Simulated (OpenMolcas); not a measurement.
**C: a chain of runs**

Wanted: a series of 9 runs (ROHF/6-31G*, CASSCF(4,4)/6-31G*, CASPT2(4,4)/6-31G*, CASPT2[IPEA 0](4,4)/6-31G*, SC-NEVPT2(4,4)/6-31G*, PC-NEVPT2(4,4)/6-31G*, MC-PDFT[tPBE](4,4)/6-31G*, MC-PDFT[ftPBE](4,4)/6-31G*, and more) of C. 

The calculation is run with OpenMolcas 26.06.

## Step 1: The energy at ROHF/6-31G(d) (spherical functions) (run 1)

step1.inp reads:

```
* C Hartree-Fock

&GATEWAY
  BasLib = $CurrDir
  Coord
  1
  angstrom
  C        0.000000       0.000000       0.000000
  Basis = 6-31Gs
  Group = NoSym

&SEWARD

&SCF
  UHF
  Spin = 3
  PrOrbitals = 1 2

&RASSCF
  FileOrb = $Project.UnaOrb
  Spin = 3
  Nactel = 2 0 0
  Inactive = 2
  Ras2 = 2
  OutOrbitals = Canonical
  OrbListing = Nothing
```

The basis set 6-31G* is read from a file made from the Basis Set Exchange's data (not shown).

Started as:

```bash
export MOLCAS_MEM=1860
pymolcas step1.inp > step1.log
```

Output:

```text
--- Start Module: gateway ---
[...]
--- Stop Module: gateway /rc=_RC_ALL_IS_WELL_ ---
[...]
      Basis functions           14
[...]
--- Start Module: scf ---
[...]
       Convergence after  20 Iterations
[...]
::    Total SCF energy                                -37.6805766559
[...]
      Total spin, S                                     1.0015693819
[...]
--- Stop Module: scf /rc=_RC_ALL_IS_WELL_ ---
[...]
--- Start Module: rasscf ---
[...]
      Number of active orbitals                  2
[...]
      Spin quantum number                      1.0
[...]
      Active orbitals                            2
[...]
      Number of CSFs                             1
[...]
      Number of root(s) required                 1
[...]
      Convergence after  7 iterations
[...]
      printout of CI-coefficients larger than  0.05 for root  1
      energy=     -37.676885
      conf/sym  11     Coeff  Weight
             1  uu   1.00000 1.00000
      Natural orbitals and occupation numbers for root  1
      sym 1:   1.000000   1.000000
      ************************************************************************************************************************
      *                                                    Final results                                                     *
[...]
::    RASSCF root number  1 Total energy:    -37.67688504
[...]
      Total electronic charge=    6.000000
      Total            charge=   -0.000000
[...]
      Dipole Moment (debye):
      Origin of the operator (angstrom)=    0.0000    0.0000    0.0000
                   X=  1.1630E-13               Y=  9.0913E-14               Z= -4.9633E-15           Total=  1.4770E-13
      Quadrupole Moment (debye*angstrom):
[...]
--- Stop Module: rasscf /rc=_RC_ALL_IS_WELL_ ---
[...]
```

Wall time 4.2 s (1 thread of AMD EPYC 7R43 (Zen 3), shared host); peak memory 0.37 GiB.

## Step 2: The C atom: a single-point energy at CASSCF(4,4)/6-31G(d) (spherical functions) (run 2)

step2.input reads:

```
>>> EXPORT MOLCAS_PRINT=2
&GATEWAY
BasLib = $CurrDir
Coord
1
angstrom
C        0.000000       0.000000       0.000000
Basis = 6-31Gs
Group = NoSym
&SEWARD
&RASSCF
FileOrb = $CurrDir/step1.RasOrb
Spin = 3
Nactel = 4 0 0
Inactive = 1
Ras2 = 4
OrbListing = Nothing
```

The basis set 6-31G* is read from a file made from the Basis Set Exchange's data (not shown).

Run the same way, it converges to -37.69576 Eh (log not shown).

Runs 3 to 6 aren't shown in full; the table further down has their settings and results.

## Step 3: The C atom: the energy at MC-PDFT[tPBE](4,4)/6-31G(d) (spherical functions) (run 7)

step7.inp reads:

```
>>> EXPORT MOLCAS_PRINT=2

&GATEWAY
 BASLIB=$CurrDir
 COORD
 1
 angstrom
 C        0.000000       0.000000       0.000000
 BASIS=6-31Gs
 GROUP=NoSym

&SEWARD

&RASSCF
 FILEORB=$CurrDir/step2.RasOrb
 SPIN=3
 NACTEL=4 0 0
 INACTIVE=1
 RAS2=4
 ORBLISTING=Nothing

&MCPDFT
 KSDFT=T:PBE
```

The basis set 6-31G* is read from a file made from the Basis Set Exchange's data (not shown).

Run the same way, it converges to -37.78112 Eh (log not shown).

Run 8 isn't shown in full; the table further down has it.

## Step 4: The C atom: a single-point energy at MRCI(4,4)/6-31G(d) (spherical functions) (run 9)

step9.inp reads:

```
>>> EXPORT MOLCAS_PRINT=2

&GATEWAY
 BasLib = $CurrDir
 Coord
 1
 angstrom
 C        0.000000       0.000000       0.000000
 Basis = 6-31Gs
 Group = NoSym

&SEWARD

&RASSCF
 FileOrb = $CurrDir/step2.RasOrb
 Spin = 3
 Nactel = 4 0 0
 Inactive = 1
 Ras2 = 4
 OrbListing = Nothing

&MOTRA
 LumOrb
 Frozen = 1

&GUGA
 Electrons = 4
 Spin = 3
 Inactive = 0
 Active = 4
 CIAll = 1

&MRCI
 SDCI
```

The basis set 6-31G* is read from a file made from the Basis Set Exchange's data (not shown).

Run the same way, it converges to -37.75131 Eh (log not shown).

## Step 5: The series

| run | level | active rule | inactive | energy (Eh) | dipole moment (D) of the reference | wall time |
| --- | --- | --- | --- | --- | --- | --- |
| 1 | ROHF/6-31G* (spherical functions) | – | – | -37.676885 | 0.00 | 4.2 s |
| 2 | CASSCF(4,4)/6-31G* (spherical functions) | full valence | 1 | -37.695762 | 0.00 | 2.9 s |
| 3 | CASPT2(4,4)/6-31G* (spherical functions) | full valence | 1 | -37.740606 | 0.00 | 2.9 s |
| 4 | CASPT2[IPEA 0](4,4)/6-31G* (spherical functions) | full valence | 1 | -37.744712 | 0.00 | 2.8 s |
| 5 | SC-NEVPT2(4,4)/6-31G* (spherical functions) | full valence | 1 | -37.739409 | 0.00 | 2.8 s |
| 6 | PC-NEVPT2(4,4)/6-31G* (spherical functions) | full valence | 1 | -37.739468 | 0.00 | 2.8 s |
| 7 | MC-PDFT[tPBE](4,4)/6-31G* (spherical functions) | full valence | 1 | -37.781122 | 0.00 | 3.3 s |
| 8 | MC-PDFT[ftPBE](4,4)/6-31G* (spherical functions) | full valence | 1 | -37.792525 | 0.00 | 3.3 s |
| 9 | MRCI(4,4)/6-31G* (spherical functions) | full valence | 1 | -37.751312 | 0.00 | 3 s |

## Step 6: Summary of results

```
                                     quantity         value
                  C atom, run 9: total energy  -37.75131 Eh
C atom, run 9: dipole moment (CASSCF density)        0.00 D
```

**Reading.** Below the ROHF energy at the same shape and in the same basis (6-31G*): CASSCF(4,4) -18.9 mEh; CASPT2(4,4) -63.7 mEh; CASPT2[IPEA 0](4,4) -67.8 mEh; SC-NEVPT2(4,4) -62.5 mEh; PC-NEVPT2(4,4) -62.6 mEh; MRCI(4,4) -74.4 mEh. Active-space methods hold only the correlation inside their space unless a perturbation or CI step follows. All runs together took 28 s, the longest 4.2 s.
